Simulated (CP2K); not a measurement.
**CH4O2SW (SMILES [CH3][W](=[O])([OH])=[S]): PM6**

What is the energy difference between two shapes of CH4O2SW at PM6? 

Program for the calculation: CP2K 2026.2.

5 further runs of the same task are left out: 1 that didn't finish, 4 set aside as unsound or not needed.

## Step 1: The system as given

CH4O2SW: 9 atoms, total charge 0, spin state singlet. As SMILES, `[CH3][W](=[O])([OH])=[S]`. The shape comes from GFN2-xTB, which is rough for such elements, and wasn't checked as a minimum. This is one conformer, not always the lowest.

Bond lengths: C1–W2 2.197 Å, W2–O3 1.679 Å, W2–O4 1.827 Å, W2–S5 2.188 Å, C1–H6 1.106 Å, C1–H7 1.106 Å, C1–H8 1.104 Å, O4–H9 0.968 Å. Some angles: C1–W2–O3 101.1°, C1–W2–O4 105.3°, C1–W2–S5 100.7°, O3–W2–O4 123.7°, O3–W2–S5 109.0°, O4–W2–S5 113.6°, W2–C1–H6 112.6°, W2–C1–H7 112.3°, W2–C1–H8 113.0°, W2–O4–H9 172.1°.

## Step 2: Energy and gradient at PM6

molecule.pdb

```
HETATM    1 C    MOL A   1      -0.376  -0.608  -1.125  1.00  0.00           C
HETATM    2 W    MOL A   1       0.652   0.302   0.590  1.00  0.00           W
HETATM    3 O    MOL A   1       1.935  -0.761   0.800  1.00  0.00           O
HETATM    4 O    MOL A   1      -0.650   0.578   1.841  1.00  0.00           O
HETATM    5 S    MOL A   1       1.399   2.147  -0.318  1.00  0.00           S
HETATM    6 H    MOL A   1      -1.275  -0.041  -1.431  1.00  0.00           H
HETATM    7 H    MOL A   1       0.270  -0.660  -2.021  1.00  0.00           H
HETATM    8 H    MOL A   1      -0.706  -1.644  -0.931  1.00  0.00           H
HETATM    9 H    MOL A   1      -1.249   0.688   2.594  1.00  0.00           H
END
```

calc.inp

```
&GLOBAL
 PROJECT calc
 RUN_TYPE ENERGY_FORCE
 PRINT_LEVEL MEDIUM
&END GLOBAL
&FORCE_EVAL
 METHOD QUICKSTEP
 &DFT
  &QS
   METHOD PM6
   EPS_DEFAULT 1.0E-10
   &SE
    &COULOMB
     CUTOFF [angstrom] 50
     RC_RANGE [angstrom] 0
    &END COULOMB
    &EXCHANGE
     CUTOFF [angstrom] 50
     RC_RANGE [angstrom] 0
    &END EXCHANGE
   &END SE
  &END QS
  &POISSON
   PERIODIC NONE
   POISSON_SOLVER ANALYTIC
  &END POISSON
  &SCF
   SCF_GUESS ATOMIC
   EPS_SCF 1.0E-06
   MAX_SCF 150
   ADDED_MOS 4
   &DIAGONALIZATION
    ALGORITHM STANDARD
   &END DIAGONALIZATION
   &MIXING
    METHOD DIRECT_P_MIXING
    ALPHA 0.4
   &END MIXING
   &SMEAR ON
    METHOD FERMI_DIRAC
    ELECTRONIC_TEMPERATURE [K] 300
   &END SMEAR
  &END SCF
  &PRINT
   &MOMENTS
    PERIODIC F
    REFERENCE COM
    MAX_MOMENT 1
   &END MOMENTS
   &MO ON
    ENERGIES T
    OCCUPATION_NUMBERS T
    NDIGITS 6
    &EACH
     QS_SCF 0
    &END EACH
    ADD_LAST NUMERIC
   &END MO
   &HIRSHFELD OFF
   &END HIRSHFELD
  &END PRINT
 &END DFT
 &SUBSYS
  &CELL
   ABC 11.2 11.8 12.6
   PERIODIC NONE
  &END CELL
  &TOPOLOGY
   COORD_FILE_NAME molecule.pdb
   COORD_FILE_FORMAT PDB
   CONN_FILE_FORMAT OFF
   &CENTER_COORDINATES
   &END CENTER_COORDINATES
  &END TOPOLOGY
 &END SUBSYS
 &PRINT
  &FORCES ON
  &END FORCES
 &END PRINT
&END FORCE_EVAL
```

Command:

```console
OMP_NUM_THREADS=1 cp2k.psmp calc.inp > calc.out
```

Standard output:

```text
CP2K| version string:                                       CP2K version 2026.2
 CP2K| Input file name                                                  calc.inp

 GLOBAL| Basis set file name                                           BASIS_SET
 GLOBAL| Potential file name                                           POTENTIAL
 GLOBAL| Coordinate file name                                       molecule.pdb
 GLOBAL| Method name                                                        CP2K
 GLOBAL| Project name                                                       calc
 GLOBAL| Run type                                                   ENERGY_FORCE
 GLOBAL| FFT library                                                       FFTW3
 GLOBAL| Diagonalization library                                       ScaLAPACK
 GLOBAL| Global print level                                               MEDIUM
 GLOBAL| Total number of message passing processes                             1
 GLOBAL| Number of threads for this process                                    1
 GLOBAL| CPU model name                                                  UNKNOWN

 CELL| Volume [angstrom^3]:                                          1665.216000
 CELL| Vector a [angstrom]:      11.200     0.000     0.000   |a| =    11.200000
 CELL| Vector b [angstrom]:       0.000    11.800     0.000   |b| =    11.800000
 CELL| Vector c [angstrom]:       0.000     0.000    12.600   |c| =    12.600000
 CELL| Angle (b,c), alpha [degree]:                                    90.000000
 CELL| Angle (a,c), beta  [degree]:                                    90.000000
 CELL| Angle (a,b), gamma [degree]:                                    90.000000
 CELL| Numerically orthorhombic:                                             YES
 CELL| Periodicity                                                          NONE

                                   2008 - 2015

 SEMIEMPIRICAL|                             Coulomb Integral cutoff/taper values
 SEMIEMPIRICAL| Cutoff [a.u.]                                             94.486
 SEMIEMPIRICAL| Taper  [a.u.]                                             94.486
 SEMIEMPIRICAL| Range  [a.u.]                                              0.000

 SEMIEMPIRICAL|                            Exchange Integral cutoff/taper values
 SEMIEMPIRICAL| Cutoff [a.u.]                                             94.486
 SEMIEMPIRICAL| Taper  [a.u.]                                             94.486
 SEMIEMPIRICAL| Range  [a.u.]                                              0.000

 ATOMIC KIND INFORMATION

  1. Atomic kind: C                                     Number of atoms:       1

     Orbital Basis Set                                             Carbon_STO-6G

       Number of orbital shell sets:                                           2
       Number of orbital shells:                                               2
       Number of primitive Cartesian functions:                               12
       Number of Cartesian basis functions:                                    4
       Number of spherical basis functions:                                    4
       Norm type:                                                              2

     AE Potential information for                                         Carbon
       Gaussian exponent of the core charge distribution:               3.373250
       Electronic configuration (s p d ...):                       2   2   0   0

  2. Atomic kind: W                                     Number of atoms:       1

     Orbital Basis Set                                           Tungsten_STO-6G

       Number of orbital shell sets:                                           3
       Number of orbital shells:                                               3
       Number of primitive Cartesian functions:                               18
       Number of Cartesian basis functions:                                   10
       Number of spherical basis functions:                                    9
       Norm type:                                                              2

     AE Potential information for                                       Tungsten
       Gaussian exponent of the core charge distribution:               1.183432
       Electronic configuration (s p d ...):                       2   0   4   0

  3. Atomic kind: O                                     Number of atoms:       2

     Orbital Basis Set                                             Oxygen_STO-6G

       Number of orbital shell sets:                                           2
       Number of orbital shells:                                               2
       Number of primitive Cartesian functions:                               12
       Number of Cartesian basis functions:                                    4
       Number of spherical basis functions:                                    4
       Norm type:                                                              2

     AE Potential information for                                         Oxygen
       Gaussian exponent of the core charge distribution:               3.753049
       Electronic configuration (s p d ...):                       2   4   0   0

  4. Atomic kind: S                                     Number of atoms:       1

     Orbital Basis Set                                             Sulfur_STO-6G

[... 97 lines left out ...]
  Step     Update method      Time    Convergence         Total energy    Change
  ------------------------------------------------------------------------------
     1 P_Mix/Diag. 0.40E+00    0.0     0.78734538       -33.8406359608 -3.38E+01
     2 P_Mix/Diag. 0.40E+00    0.0     0.50009227       -36.0871007793 -2.25E+00
     3 P_Mix/Diag. 0.40E+00    0.0     0.33739863       -37.7132108718 -1.63E+00
     4 P_Mix/Diag. 0.40E+00    0.0     0.23509367       -38.8065101655 -1.09E+00
     5 P_Mix/Diag. 0.40E+00    0.0     0.16527789       -39.5083411109 -7.02E-01
     6 P_Mix/Diag. 0.40E+00    0.0     0.11650235       -39.9471510599 -4.39E-01
     7 P_Mix/Diag. 0.40E+00    0.0     0.08225763       -40.2173740707 -2.70E-01
     8 DIIS/Diag.  0.40E-02    0.0     0.08403041       -40.3823004615 -1.65E-01
     9 DIIS/Diag.  0.12E-02    0.0     0.00922089       -40.6353346095 -2.53E-01
    10 DIIS/Diag.  0.18E-02    0.0     0.00526555       -40.6352606057  7.40E-05
    11 DIIS/Diag.  0.20E-02    0.0     0.01591445       -40.6351862022  7.44E-05
    12 DIIS/Diag.  0.91E-03    0.0     0.00458871       -40.6353745202 -1.88E-04
    13 DIIS/Diag.  0.66E-03    0.0     0.00315366       -40.6353973842 -2.29E-05
    14 DIIS/Diag.  0.44E-03    0.0     0.00315106       -40.6354050132 -7.63E-06
    15 DIIS/Diag.  0.23E-03    0.0     0.00157676       -40.6354086760 -3.66E-06
    16 DIIS/Diag.  0.12E-03    0.0     0.00078998       -40.6354094007 -7.25E-07
    17 DIIS/Diag.  0.68E-04    0.0     0.00056626       -40.6354095884 -1.88E-07
    18 DIIS/Diag.  0.27E-04    0.0     0.00009887       -40.6354096570 -6.86E-08
    19 DIIS/Diag.  0.21E-04    0.0     0.00013974       -40.6354096641 -7.04E-09
    20 DIIS/Diag.  0.11E-04    0.0     0.00007704       -40.6354096695 -5.39E-09
    21 DIIS/Diag.  0.53E-05    0.0     0.00002955       -40.6354096715 -2.08E-09
    22 DIIS/Diag.  0.35E-05    0.0     0.00002485       -40.6354096720 -4.74E-10
    23 DIIS/Diag.  0.19E-05    0.0     0.00001977       -40.6354096722 -2.04E-10
    24 DIIS/Diag.  0.56E-06    0.0     0.00000265       -40.6354096723 -7.61E-11
    25 DIIS/Diag.  0.40E-06    0.0     0.00000328       -40.6354096723 -4.49E-12
    26 DIIS/Diag.  0.16E-06    0.0     0.00000109       -40.6354096723 -3.36E-12
    27 DIIS/Diag.  0.12E-06    0.0     0.00000026       -40.6354096723 -5.26E-13

  *** SCF run converged in    27 steps ***

  Core-core repulsion energy [eV]:                           2065.23201215537665
  Core Hamiltonian energy [eV]:                             -1811.61090101702212
  Two-electron integral energy [eV]:                        -2718.73368379943850
  Electronic energy [eV]:                                   -3170.97774291674114
  Electronic entropic energy:                                  -0.00000000000000
  Fermi energy:                                                -0.02533640844539

  Total energy [eV]:                                        -1105.74573076136448

  Atomic reference energy [eV]:                              1108.58031255047445
  Heat of formation [kcal/mol]:                                65.36701411021575

 MO| EIGENVALUES AND OCCUPATION NUMBERS
 MO|
 MO|  Index      Eigenvalue [a.u.]        Eigenvalue [eV]             Occupation
 MO|      1              -1.136164             -30.916595               2.000000
 MO|      2              -1.035046             -28.165027               2.000000
 MO|      3              -0.958223             -26.074575               2.000000
[... 16 lines of this table left out ...]
 MO|     20               0.062548               1.702028               0.000000
 MO| Sum:                                                              32.000000
 MO| E(Fermi):           -0.025336 a.u.         -0.689439 eV
 MO| Band gap:            0.288290 a.u.          7.844757 eV

 POPULATION ANALYSIS

  # Atom   Element   Kind        Atomic population                    Net charge
       1      C         1                 4.360724                     -0.360724
       2      W         2                 5.571459                      0.428541
       3      O         3                 6.317271                     -0.317271
[... 5 lines of this table left out ...]
       9      H         5                 0.682532                      0.317468
 # Total charge                          32.000000                     -0.000000

 SE_DIPOLE| Dipole type                                             non-periodic
 SE_DIPOLE| Moment [a.u.]           1.87825238       0.38532991      -1.01582275
 SE_DIPOLE| Moment [Debye]          4.77404091       0.97941085      -2.58196365
 SE_DIPOLE| Derivative [a.u.]       0.00000000       0.00000000       0.00000000

 ENERGY| Total FORCE_EVAL ( QS ) energy [hartree]            -40.635409672299716

 FORCES| Atomic forces [hartree/bohr]
 FORCES|   Atom     x               y               z               |f|
 FORCES|      1 -7.19630020E-03  5.37086085E-04  6.58991520E-04   7.24634169E-03
 FORCES|      2 -2.19310686E-02  6.95230886E-02 -6.77316360E-02   9.95088244E-02
 FORCES|      3  5.12834256E-02 -5.03875880E-02  1.99753004E-02   7.46184387E-02
[... 6 lines of this table left out ...]
 FORCES| Sum     8.60422844E-16  4.02455846E-16 -1.08246745E-15
 FORCES| Total atomic force                                       1.44015067E-15

 MEMORY| Estimated peak process memory [MiB]                                 139

 -------------------------------------------------------------------------------
 ----                             MULTIGRID INFO                            ----
 -------------------------------------------------------------------------------
 total grid count     :          4422              cutoff [a.u.]            1.00

 -------------------------------------------------------------------------------
 -                                                                             -
 -                                T I M I N G                                  -
 -                                                                             -
 -------------------------------------------------------------------------------
 SUBROUTINE                       CALLS  ASD         SELF TIME        TOTAL TIME
                                MAXIMUM       AVERAGE  MAXIMUM  AVERAGE  MAXIMUM
 CP2K                                 1  1.0    0.004    0.004    0.080    0.080
 qs_forces                            1  2.0    0.000    0.000    0.068    0.068
 qs_energies                          1  3.0    0.000    0.000    0.064    0.064
 scf_env_do_scf                       1  4.0    0.000    0.000    0.061    0.061
 scf_env_do_scf_inner_loop           27  5.0    0.002    0.002    0.061    0.061
 qs_scf_new_mos                      27  6.0    0.000    0.000    0.040    0.040
 calculate_dm_sparse                 27  7.0    0.000    0.000    0.022    0.022
 cp_dbcsr_plus_fm_fm_t               27  8.0    0.000    0.000    0.022    0.022
 rebuild_ks_matrix                   28  6.9    0.000    0.000    0.017    0.017
 build_se_fock_matrix                28  7.9    0.000    0.000    0.017    0.017
 dbcsr_multiply_generic              27  9.0    0.001    0.001    0.016    0.016
 qs_ks_update_qs_env                 27  6.0    0.000    0.000    0.016    0.016
 build_fock_matrix_coulomb           28  8.9    0.004    0.004    0.010    0.010
 make_m2s                            54 10.0    0.001    0.001    0.008    0.008
 eigensolver_simple                  27  7.0    0.001    0.001    0.007    0.007
 -------------------------------------------------------------------------------

 -------------------------------------------------------------------------------
```

Run time: 0.46 s. Hardware: 1 thread of Arm Neoverse N1, shared host; peak memory 0.14 GiB.

[end of part 1 of 2]
